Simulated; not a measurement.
# TlH5: one candidate of a structure search, part 2 of 2

The task: take a trial cell of TlH5 to zero force and stress.

DFT PBE, scalar-relativistic, plane waves, PAW.

**4. Relaxation on the finer mesh**

The end of the coarse run is made exact in the group found at a tolerance of 0.06 Å and reduced to its primitive cell.

Contents of input.yaml:

```yaml
crystal:
  lattice:
    - [3.0723817029, 0.0, 0.0]
    - [-1.5361908514, 2.6607606048, 0.0]
    - [0.0, 0.0, 6.8546420033]
  atoms:
    - { symbol: Tl, position: [0.0, 0.0, 0.5] }
    - { symbol: H, position: [0.0, 0.0, 0.2527238554] }
    - { symbol: H, position: [0.0, 0.0, 0.7472761446] }
    - { symbol: H, position: [0.5, 0.0, 0.0] }
    - { symbol: H, position: [0.0, 0.5, 0.0] }
    - { symbol: H, position: [0.5, 0.5, 0.0] }
basis:
  ecutwfc: 420
kpoints:
  mp_grid: { grid: [12, 12, 6] }
hamiltonian:
  xc: pbe
scf:
  occupations: { method: gaussian, width: 0.1 }
output:
  forces: true
  stress: true
  eigenvalues: true
relax:
  adjacent_minimum: "off"
  f_tol: 0.01
  max_steps: 80
  cell: { stress_tol: 0.05 }
```

On the command line:

```
$ dft run input.yaml --threads 1 --pin off --max-ram 2048MiB --backend cpu --events-out ev --progress --plain --runs-dir out
```

Log:

```text
Warning: RAYON_NUM_THREADS=1 ignored (pool sized by the plan → 1); use --threads N
Engine: dft, aarch64-unknown-linux-gnu
Pseudopotentials: kind: paw
Pseudopotential: Tl, paw, valence charge 13, recommended cutoff 420 eV (normal), Tl.paw
Pseudopotential: H, paw, valence charge 1, recommended cutoff 420 eV (normal), H.paw
Functional definition: PBE
  parameter kappa = 0.804
  parameter beta = 0.06672455060314922
  exchange = pbe_x(kappa = kappa, mu = beta*pi^2/3)
  correlation = pbe_c(beta = beta)
Crystal: 6 atoms, lattice volume = 56.036 Å³
Basis set: ecut = 420 eV, 1115 PW (Γ), exchange–correlation on 48×48×96 points (8 copies of the dense FFT grid, shifted against one another)
Bands: 15, of which v1, the nominal top of the filled ones, is band 9 counted from 1 (8 counted from 0)
Symmetry: 24 space group operations
Space group: P6/mmm (ITA 191), of the structure as read, at distance tolerance 3.8e-5 Å
k-points: 76 of 864
Non-local potential: Tl, projectors of the file, l = 0: 2, l = 1: 2, l = 2: 2, l = 3: 1
Non-local potential: H, projectors of the file, l = 0: 2, l = 1: 1
PAW form: soft (Blöchl's): semilocal exchange-correlation on the pseudo side does not see the compensation charge
PAW one-centre angular grid: Tl, 590 points (default); XC on 64 Gauss nodes
PAW one-centre angular grid: H, 110 points (default); XC on 64 Gauss nodes
Initial density: superposition of atomic densities (neutral atoms: chi_scale 0, normalization atom), corrected by the library's trained network
Initial wavefunctions: pseudopotential atomic-orbital guess
Functional: x = pbe(κ = 0.804, μ = 0.2195149727645171), c = pbe(β = 0.06672455060314922)
SCF iter   1: F=—  HF=-11518.317669 eV  |F-HF|=—  |Δ(HF+E_count)|=         —  Δρ=6.41e-3  dr2=3.25e-2  ethr=1.77e-3  ⟨swp⟩=5.8  Hψ=6492  notcnv=0  defer=12
preconditioner: auto → none  [metal: Δε(μ)=0.065 eV  Ē_g=14.491 eV  σ=0.100 eV  W_gap=0.35  n_scr=4 (ndim 8)  ℏωp=21.0 eV  f_vac=0.000  D(μ)=0.86/eV (n_scr^D=2)  sad-step TF]
SCF iter   2: F=—  HF=-11518.311968 eV  |F-HF|=—  |Δ(HF+E_count)|=   5.70e-3  Δρ=3.05e-3  dr2=1.16e-2  ethr=1.80e-4  ⟨swp⟩=2.0  Hψ=2242  notcnv=0  defer=18
SCF iter   3: F=—  HF=-11518.312515 eV  |F-HF|=—  |Δ(HF+E_count)|=   5.47e-4  Δρ=1.51e-3  dr2=8.96e-3  ethr=6.44e-5  ⟨swp⟩=2.8  Hψ=1713  notcnv=0  defer=18
SCF iter   4: F=—  HF=-11518.311201 eV  |F-HF|=—  |Δ(HF+E_count)|=   1.31e-3  Δρ=6.08e-4  dr2=3.89e-4  ethr=4.98e-5  ⟨swp⟩=1.1  Hψ=1034  notcnv=0  defer=18
SCF iter   5: F=—  HF=-11518.311304 eV  |F-HF|=—  |Δ(HF+E_count)|=   1.03e-4  Δρ=9.01e-5  dr2=6.52e-6  ethr=2.16e-6  ⟨swp⟩=2.2  Hψ=1704  notcnv=0  defer=87
SCF iter   6: F=—  HF=-11518.311324 eV  |F-HF|=—  |Δ(HF+E_count)|=   2.04e-5  Δρ=1.42e-5  dr2=7.66e-8  ethr=5.56e-10  ⟨swp⟩=7.9  Hψ=6238  notcnv=0
SCF iter   7: F=-11518.311324 eV  HF=-11518.311324 eV  |F-HF|=1.20e-10  |Δ(HF+E_count)|=   6.64e-8  Δρ=1.04e-6  dr2=9.82e-10  ethr=4.26e-10  ⟨swp⟩=3.0  Hψ=4352  notcnv=0
SCF 1 converged in 7 iterations: F = -11518.311324 eV  dr2 = 9.82e-10
relax step   1: F+E_penalty+E_count = -11518.31132411 eV  Δ(F+E_penalty+E_count) = +0.000e0 eV  max|allowed force component| = 1.272e-2 eV/Å  Δτ_max = 0.0000 Å  P = -0.128 GPa  Ω = 56.036 Å³  (7 SCF iters, dr2 threshold 1.00e-7 eV, accepted)
Crystal: 6 atoms, lattice volume = 55.910 Å³
Basis set: ecut = 420 eV, 1103 PW (Γ), exchange–correlation on 48×48×96 points (8 copies of the dense FFT grid, shifted against one another)
Initial density: handed on by an earlier stage of this run
Initial wavefunctions: those handed on with the density
iter 1 solved again at ethr=5.21e-6 eV; its pass at ethr=3.10e-3 eV (dr2=9.38e-4 eV) is discarded
SCF iter   1: F=—  HF=-11518.311794 eV  |F-HF|=—  |Δ(HF+E_count)|=         —  Δρ=9.34e-4  dr2=8.68e-4  ethr=5.21e-6  ⟨swp⟩=2.0  Hψ=7343  notcnv=0
preconditioner: auto → none  [metal: Δε(μ)=0.032 eV  Ē_g=14.635 eV  σ=0.100 eV  W_gap=0.18  n_scr=4 (ndim 8)  ℏωp=21.1 eV  f_vac=0.000  D(μ)=0.91/eV (n_scr^D=2)]
SCF iter   2: F=—  HF=-11518.311673 eV  |F-HF|=—  |Δ(HF+E_count)|=   1.22e-4  Δρ=4.65e-4  dr2=2.38e-4  ethr=4.82e-6  ⟨swp⟩=1.5  Hψ=1202  notcnv=0
SCF iter   3: F=—  HF=-11518.311644 eV  |F-HF|=—  |Δ(HF+E_count)|=   2.86e-5  Δρ=2.40e-4  dr2=2.00e-5  ethr=1.32e-6  ⟨swp⟩=1.0  Hψ=1140  notcnv=0
SCF iter   4: F=—  HF=-11518.311657 eV  |F-HF|=—  |Δ(HF+E_count)|=   1.27e-5  Δρ=5.50e-5  dr2=8.59e-7  ethr=1.11e-7  ⟨swp⟩=1.6  Hψ=1199  notcnv=0
iter 5 did not close the SCF: its close was put off for the readings that it lacked (scf_convergence_deferred on its scf_iter line)
SCF iter   5: F=-11518.311657 eV  HF=-11518.311657 eV  |F-HF|=2.28e-9  |Δ(HF+E_count)|=   2.51e-7  Δρ=9.52e-6  dr2=3.12e-8  ethr=4.77e-9  ⟨swp⟩=2.6  Hψ=1771  notcnv=0
SCF iter   6: F=-11518.311657 eV  HF=-11518.311657 eV  |F-HF|=9.28e-11  |Δ(HF+E_count)|=   9.67e-9  Δρ=8.15e-7  dr2=2.86e-10  ethr=1.74e-10  ⟨swp⟩=2.7  Hψ=4560  notcnv=0
SCF 2 converged in 6 iterations: F = -11518.311657 eV  dr2 = 2.86e-10
relax step   2: F+E_penalty+E_count = -11518.31165699 eV  Δ(F+E_penalty+E_count) = -3.329e-4 eV  max|allowed force component| = 1.989e-3 eV/Å  Δτ_max = 0.0111 Å  P = +0.296 GPa  Ω = 55.910 Å³  energy of the carried Pulay correction = +1.361e-4 eV  (6 SCF iters, dr2 threshold 1.65e-7 eV, accepted)
Crystal: 6 atoms, lattice volume = 56.294 Å³
iter 1 solved again at ethr=4.34e-7 eV; its pass at ethr=3.10e-3 eV (dr2=7.81e-5 eV) is discarded
SCF iter   1: F=—  HF=-11518.311651 eV  |F-HF|=—  |Δ(HF+E_count)|=         —  Δρ=4.59e-4  dr2=8.38e-5  ethr=4.34e-7  ⟨swp⟩=2.1  Hψ=7018  notcnv=0
preconditioner: auto → none  [metal: Δε(μ)=0.023 eV  Ē_g=14.598 eV  σ=0.100 eV  W_gap=0.13  n_scr=4 (ndim 8)  ℏωp=21.0 eV  f_vac=0.000  D(μ)=0.92/eV (n_scr^D=2)]
SCF iter   2: F=—  HF=-11518.311658 eV  |F-HF|=—  |Δ(HF+E_count)|=   6.93e-6  Δρ=2.24e-4  dr2=1.61e-5  ethr=4.34e-7  ⟨swp⟩=1.6  Hψ=1487  notcnv=0
SCF iter   3: F=—  HF=-11518.311659 eV  |F-HF|=—  |Δ(HF+E_count)|=   1.70e-6  Δρ=4.60e-5  dr2=1.01e-6  ethr=8.96e-8  ⟨swp⟩=2.4  Hψ=1732  notcnv=0
iter 4 did not close the SCF: its close was put off for the readings that it lacked (scf_convergence_deferred on its scf_iter line)
SCF iter   4: F=-11518.311659 eV  HF=-11518.311659 eV  |F-HF|=4.77e-8  |Δ(HF+E_count)|=   4.40e-8  Δρ=6.61e-6  dr2=8.37e-8  ethr=5.61e-9  ⟨swp⟩=2.4  Hψ=1707  notcnv=0
iter 5 did not close the SCF: its close was put off for the readings that it lacked (scf_convergence_deferred on its scf_iter line)
SCF iter   5: F=-11518.311659 eV  HF=-11518.311659 eV  |F-HF|=3.92e-8  |Δ(HF+E_count)|=   6.50e-9  Δρ=4.29e-6  dr2=4.59e-8  ethr=4.65e-10  ⟨swp⟩=2.0  Hψ=1333  notcnv=0
SCF iter   6: F=-11518.311659 eV  HF=-11518.311659 eV  |F-HF|=6.30e-9  |Δ(HF+E_count)|=   3.76e-9  Δρ=1.75e-6  dr2=7.49e-9  ethr=2.55e-10  ⟨swp⟩=2.7  Hψ=3702  notcnv=0
SCF 3 converged in 6 iterations: F = -11518.311659 eV  dr2 = 7.49e-9
relax step   3: F+E_penalty+E_count = -11518.31165920 eV  Δ(F+E_penalty+E_count) = -2.207e-6 eV  max|allowed force component| = 3.698e-3 eV/Å  Δτ_max = 0.0044 Å  P = +0.039 GPa  Ω = 56.294 Å³  energy of the carried Pulay correction = -2.789e-4 eV  (6 SCF iters, dr2 threshold 3.94e-7 eV, accepted)
Crystal: 6 atoms, lattice volume = 56.462 Å³
iter 1 solved again at ethr=3.53e-7 eV; its pass at ethr=3.10e-3 eV (dr2=6.35e-5 eV) is discarded
SCF iter   1: F=—  HF=-11518.311514 eV  |F-HF|=—  |Δ(HF+E_count)|=         —  Δρ=3.65e-4  dr2=5.93e-5  ethr=3.53e-7  ⟨swp⟩=2.1  Hψ=6983  notcnv=0
preconditioner: auto → none  [metal: Δε(μ)=0.019 eV  Ē_g=14.589 eV  σ=0.100 eV  W_gap=0.11  n_scr=4 (ndim 8)  ℏωp=21.0 eV  f_vac=0.000  D(μ)=0.95/eV (n_scr^D=2)]
SCF iter   2: F=—  HF=-11518.311521 eV  |F-HF|=—  |Δ(HF+E_count)|=   6.76e-6  Δρ=1.67e-4  dr2=1.47e-5  ethr=3.30e-7  ⟨swp⟩=1.6  Hψ=1196  notcnv=0
SCF iter   3: F=—  HF=-11518.311520 eV  |F-HF|=—  |Δ(HF+E_count)|=   3.36e-7  Δρ=8.05e-5  dr2=3.99e-6  ethr=8.18e-8  ⟨swp⟩=1.6  Hψ=1359  notcnv=0
SCF iter   4: F=—  HF=-11518.311521 eV  |F-HF|=—  |Δ(HF+E_count)|=   9.66e-7  Δρ=1.08e-5  dr2=4.19e-8  ethr=2.22e-8  ⟨swp⟩=1.9  Hψ=1333  notcnv=0
SCF iter   5: F=—  HF=-11518.311521 eV  |F-HF|=—  |Δ(HF+E_count)|=   7.92e-7  Δρ=7.60e-7  dr2=4.11e-10  ethr=2.33e-10  ⟨swp⟩=2.1  Hψ=1589  notcnv=0
SCF iter   6: F=-11518.311521 eV  HF=-11518.311521 eV  |F-HF|=7.28e-12  |Δ(HF+E_count)|=  1.24e-10  Δρ=1.25e-7  dr2=3.82e-12  ethr=1.00e-12  ⟨swp⟩=5.7  Hψ=5008  notcnv=0
SCF 4 converged in 6 iterations: F = -11518.311521 eV  dr2 = 3.82e-12
relax step   4: F+E_penalty+E_count = -11518.31152061 eV  Δ(F+E_penalty+E_count) = +1.386e-4 eV  max|allowed force component| = 4.113e-4 eV/Å  Δτ_max = 0.0043 Å  P = -0.001 GPa  Ω = 56.462 Å³  energy of the carried Pulay correction = -4.587e-4 eV  (6 SCF iters, accepted)
Initial wavefunctions: pseudopotential atomic-orbital guess (no wavefunctions were taken with the density)
iter 1 solved again at ethr=1.58e-7 eV; its pass at ethr=3.10e-3 eV (dr2=2.84e-5 eV) is discarded
SCF iter   1: F=—  HF=-11518.311835 eV  |F-HF|=—  |Δ(HF+E_count)|=         —  Δρ=1.03e-4  dr2=1.86e-7  ethr=1.58e-7  ⟨swp⟩=3.8  Hψ=9562  notcnv=0
preconditioner: auto → none  [metal: Δε(μ)=0.017 eV  Ē_g=14.586 eV  σ=0.100 eV  W_gap=0.09  n_scr=4 (ndim 8)  ℏωp=21.0 eV  f_vac=0.000  D(μ)=0.95/eV (n_scr^D=2)]
SCF iter   2: F=—  HF=-11518.311940 eV  |F-HF|=—  |Δ(HF+E_count)|=   1.05e-4  Δρ=5.14e-5  dr2=4.29e-8  ethr=1.03e-9  ⟨swp⟩=2.1  Hψ=1727  notcnv=0
SCF iter   3: F=—  HF=-11518.311970 eV  |F-HF|=—  |Δ(HF+E_count)|=   2.97e-5  Δρ=6.09e-6  dr2=2.83e-8  ethr=2.39e-10  ⟨swp⟩=2.0  Hψ=1442  notcnv=0
SCF iter   4: F=—  HF=-11518.311970 eV  |F-HF|=—  |Δ(HF+E_count)|=   3.21e-7  Δρ=7.10e-7  dr2=1.27e-10  ethr=1.57e-10  ⟨swp⟩=1.0  Hψ=1140  notcnv=0
iter 5 did not close the SCF: its close was put off for the readings that it lacked (scf_convergence_deferred on its scf_iter line)
SCF iter   5: F=-11518.311970 eV  HF=-11518.311970 eV  |F-HF|=4.18e-11  |Δ(HF+E_count)|=   3.36e-9  Δρ=1.90e-7  dr2=1.51e-11  ethr=1.00e-12  ⟨swp⟩=2.7  Hψ=1781  notcnv=0
SCF iter   6: F=-11518.311970 eV  HF=-11518.311970 eV  |F-HF|=9.09e-12  |Δ(HF+E_count)|=  4.18e-11  Δρ=3.92e-8  dr2=3.70e-13  ethr=1.00e-12  ⟨swp⟩=3.4  Hψ=4299  notcnv=0
SCF 5 converged in 6 iterations: F = -11518.311970 eV  dr2 = 3.70e-13
relax step   5: F+E_penalty+E_count = -11518.31197005 eV  Δ(F+E_penalty+E_count) = -4.494e-4 eV  max|allowed force component| = 4.003e-4 eV/Å  Δτ_max = 0.0000 Å  P = +0.004 GPa  Ω = 56.462 Å³  stress off target by 2.71e-2 GPa  SCF on the basis re-selected at this cell (its energy is not comparable with the rows above)  (6 SCF iters)
basis re-selected at this cell: Δ(F+E_penalty+E_count) = -4.494e-4 eV, ΔP = +0.005 GPa vs the last step (what re-selecting the basis moved, of the pressure what is left beyond the Pulay correction that the steps carried, after the strain that the cell walked since its last selection, with what the two solves' SCF thresholds leave and, on support functions, any second-order correction that the steps lacked; it is no measure of the basis error at this ecutwfc). This SCF's stress stands 2.71e-2 GPa from its target on what of the cell is left free (relax.cell.stress_tol is 5.00e-2 GPa) and its largest allowed force component is 4.00e-4 eV/Å (relax.f_tol is 1.00e-2 eV/Å): within both
SCF converged after 6 iterations
Free energy (F): -11518.311970 eV
Harris-Foulkes:  -11518.311970 eV  (|F-HF|=9.09e-12)
Internal energy: -11518.307243 eV  (E = F + TS)
E sigma→0 (E₀):  -11518.309606 eV
Entropy (-TS):   -0.004727 eV (-0.788 meV/atom)
Fermi energy:    4.883315 eV
--- Per-component energies (eV) ---
  E_band       = -73.136321
  E_kinetic    = 395.500262
  E_local      = -1520.984300  (includes V_loc(G=0)·N_el)
  E_nonlocal   = 322.291980
  E_hartree    = 602.241409
  E_xc         = -271.634277
  E_vxc        = -195.580252  (∫ρ·V_xc dr)
  E_paw        = -10168.389492  (= ΣΔE_a)
  E_vpaw       = -278.842173  (= ΣTr[D̂ρ^β])
  E_aug_tail   = -0.004666  (compensation charges beyond the density's cutoff)
  E_ewald      = -877.328158
  E_smearing   = -0.004727  (= −TS)
  E_closure    = -0.000000  (closes the sum)
  Σ components = -11518.311970   (vs F -11518.311970, Δ=0.00e0)
--- Forces (eV/Å), atoms counted from 1 ---
  atom   1  Tl    -0.00000000     0.00000000     0.00000000
  atom   2  H      0.00000000     0.00000000     0.00040027
  atom   3  H      0.00000000    -0.00000000    -0.00040027
  atom   4  H      0.00000000    -0.00000000     0.00000000
  atom   5  H      0.00000000    -0.00000000     0.00000000
  atom   6  H      0.00000000     0.00000000     0.00000000
  max |Σ_I F_I| component: 1.08e-19 eV/Å
--- Stress (GPa, compression-positive) ---
       -0.007579      -0.000000       0.000000
       -0.000000      -0.007579      -0.000000
        0.000000      -0.000000       0.027086
  P = ⅓ Tr σ = 0.0040 GPa (0.040 kbar)
--- Band table (eV; the first three rows and the last of 76) ---
  k-point 0: bands = ["-8.4189", "-7.4178", "-7.4178", "-6.8415", "-6.8415", "-6.1391", "-3.6171", "-0.9675", "7.2364", "10.6049", "11.6265", "11.6265", "14.0863", "17.3336", "17.3336"]
  k-point 1: bands = ["-8.4155", "-7.4178", "-7.4178", "-6.8415", "-6.8415", "-6.1013", "-3.8178", "-0.6602", "6.6123", "11.1931", "11.6261", "11.6261", "14.2254", "17.3635", "17.3635"]
  k-point 2: bands = ["-8.4086", "-7.4178", "-7.4178", "-6.8415", "-6.8415", "-6.0136", "-4.1650", "-0.0619", "5.6129", "11.6260", "11.6260", "11.9846", "14.6850", "17.4272", "17.4272"]
  k-point 75: bands = ["-7.8977", "-7.3047", "-7.3047", "-7.1452", "-7.1452", "-0.2016", "1.2549", "1.6095", "1.6095", "5.2392", "5.2392", "7.4169", "9.1223", "13.0804", "13.0804"]
--- Relaxed structure (4 steps of the walk, 4 accepted, 1 SCFs on fresh bases) ---
  F+E_penalty+E_count = -11518.31197005 eV   max|allowed force component| = 4.003e-4 eV/Å   (the final SCF, on the basis selected at the relaxed cell)
  cell:  # Å, volume = 56.4615 Å³
    - [3.067989878493262, -2.8826296803162984e-11, 0.0]
    - [-1.5339949392216665, 2.656957173343111, 0.0]
    - [0.0, 0.0, 6.926501806271386]
  atoms:
    - { symbol: Tl, position: [2.982342367478529e-36, 1.2079488738248496e-35, 0.5000000000000001] }
    - { symbol: H, position: [3.83832287957037e-36, -3.4714785580152703e-36, 0.2556049087925114] }
    - { symbol: H, position: [1.630497780287977e-36, 2.5604117871818384e-36, 0.7443950912074887] }
    - { symbol: H, position: [0.5, 8.077935669463161e-28, 2.1089400379354444e-20] }
    - { symbol: H, position: [-5.551115123125783e-17, 0.49999999999999994, 2.1089400379354444e-20] }
    - { symbol: H, position: [0.49999999999999994, 0.49999999999999983, 2.1089400379354444e-20] }
```

Wall time 22 s (1 thread of Arm Neoverse V1, shared host); peak memory 0.36 GiB.

Relaxation path:

| step | energy from step 1 (eV/cell) | largest force component (eV/Å) | pressure (GPa) | volume (Å³) |
| --- | --- | --- | --- | --- |
| 1 | 0.0000 | 0.0127 | -0.13 | 56.04 |
| 2 | -0.0003 | 0.0020 | 0.30 | 55.91 |
| 3 | -0.0003 | 0.0037 | 0.04 | 56.29 |
| 4 | -0.0002 | 0.0004 | 0.00 | 56.46 |
| 5 | -0.0006 | 0.0004 | 0.00 | 56.46 |

Step 1 is the start. Step 5 repeats the geometry before it on a plane-wave basis chosen anew for that cell, so its energy need not be comparable with the rows above.

|  | before | after | change |
| --- | --- | --- | --- |
| a (Å) | 3.072 | 3.068 | -0.1 % |
| b (Å) | 3.072 | 3.068 | -0.1 % |
| c (Å) | 6.855 | 6.927 | +1.0 % |
| volume (Å³/atom) | 9.34 | 9.41 | +0.8 % |
| shortest distance (Å) | 1.536 | 1.534 | -0.1 % |
| space group (0.01 Å) | P6/mmm | P6/mmm | same |

The run keeps the 24 symmetry operations of the start, so it could not have lowered the symmetry.

**5. Changed: symmetry.detect false**

Contents of input.yaml:

```yaml
crystal:
  lattice:
    - [3.0679898785, 0.0, 0.0]
    - [-1.5339949392, 2.6569571733, 0.0]
    - [0.0, 0.0, 6.9265018063]
  atoms:
    - { symbol: Tl, position: [0.0, 0.0, 0.5] }
    - { symbol: H, position: [0.0, 0.0, 0.2556049088] }
    - { symbol: H, position: [0.0, 0.0, 0.7443950912] }
    - { symbol: H, position: [0.5, 0.0, 0.0] }
    - { symbol: H, position: [0.0, 0.5, 0.0] }
    - { symbol: H, position: [0.5, 0.5, 0.0] }
  symmetry: { detect: false }
basis:
  ecutwfc: 420
kpoints:
  mp_grid: { grid: [12, 12, 6] }
hamiltonian:
  xc: pbe
scf:
  occupations: { method: gaussian, width: 0.1 }
output:
  forces: true
  eigenvalues: true
  stress: true
```

On the command line:

```
$ dft run input.yaml --threads 1 --pin off --max-ram 2048MiB --backend cpu --events-out ev --progress --plain --runs-dir out
```

Log (excerpt; [...] marks lines left out):

```text
Warning: RAYON_NUM_THREADS=1 ignored (pool sized by the plan → 1); use --threads N
[...]
[... 4 set-up lines as earlier in the session ...]
[...]
Crystal: 6 atoms, lattice volume = 56.462 Å³
Basis set: ecut = 420 eV, 1115 PW (Γ), exchange–correlation on 48×48×96 points (8 copies of the dense FFT grid, shifted against one another)
Bands: 15, of which v1, the nominal top of the filled ones, is band 9 counted from 1 (8 counted from 0)
Symmetry: 1 space group operations
k-points: 436 of 864 (time reversal used)
[...]
SCF iter   1: F=—  HF=-11518.318920 eV  |F-HF|=—  |Δ(HF+E_count)|=         —  Δρ=6.55e-3  dr2=3.48e-2  ethr=1.77e-3  ⟨swp⟩=5.8  Hψ=37206  notcnv=0  defer=66
[...]
SCF converged after 7 iterations
Free energy (F): -11518.311970 eV
[...]
E sigma→0 (E₀):  -11518.309606 eV
Entropy (-TS):   -0.004727 eV (-0.788 meV/atom)
Fermi energy:    4.883319 eV
[...]
--- Forces (eV/Å), atoms counted from 1 ---
  atom   1  Tl     0.00000010    -0.00000007    -0.00000153
  atom   2  H     -0.00000004     0.00000003     0.00040100
  atom   3  H     -0.00000004     0.00000003    -0.00040077
  atom   4  H      0.00000000     0.00000000     0.00000011
  atom   5  H     -0.00000000    -0.00000001     0.00000011
  atom   6  H      0.00000000    -0.00000000     0.00000011
[...]
--- Stress (GPa, compression-positive) ---
       -0.007565       0.000000       0.000000
        0.000000      -0.007566      -0.000000
        0.000000      -0.000000       0.026989
  P = ⅓ Tr σ = 0.0040 GPa (0.040 kbar)
--- Band table (eV; the first three rows and the last of 436) ---
  k-point 0: bands = ["-8.4188", "-7.4178", "-7.4178", "-6.8415", "-6.8415", "-6.1391", "-3.6171", "-0.9674", "7.2364", "10.6049", "11.6265", "11.6265", "14.0863", "17.3336", "17.3336"]
[...]
```

Wall time 41 s (1 thread of Arm Neoverse V1, shared host); peak memory 0.64 GiB.

| run | ending | energy change | pressure (GPa) | gap (eV) | force (eV/Å) | cycles | time |
| --- | --- | --- | --- | --- | --- | --- | --- |
| step 4 | converged | 0 | 0.0 | 0.00 | 0.00 | - | 22 s |
| variant | converged | 0.0 meV/atom | 0.0 | 0.00 | 0.00 | 7 | 41 s |

Same state: the changed use of symmetry leaves the energy within 0.5 meV/atom.

**6. Results**

This closing draws on all 2 parts. Changes of volume or cell count from the first structure of part 1.

| quantity | value |
| --- | --- |
| symmetry at the end (tolerance 0.05 Å) | space group P6/mmm (No. 191) |
| conventional cell | a = 3.068 Å, b = 3.068 Å, c = 6.927 Å, α = 90.00°, β = 90.00°, γ = 120.00° |
| volume | 9.41 Å³/atom |
| energy over the elements (uncorrected; H, N, O, F and Cl as molecules) | +0.87 eV/atom |
| gap on the mesh | none (metal) |

In words: The space group P6/mmm (No. 191) is kept, and the volume per atom shrinks by 29.7 % from the first guess. The formation energy is positive, so the separate elements lie lower. No finished test with a distortion of lower symmetry is shown, so the end may be a saddle point. The runs treat Tl without spin-orbit coupling.
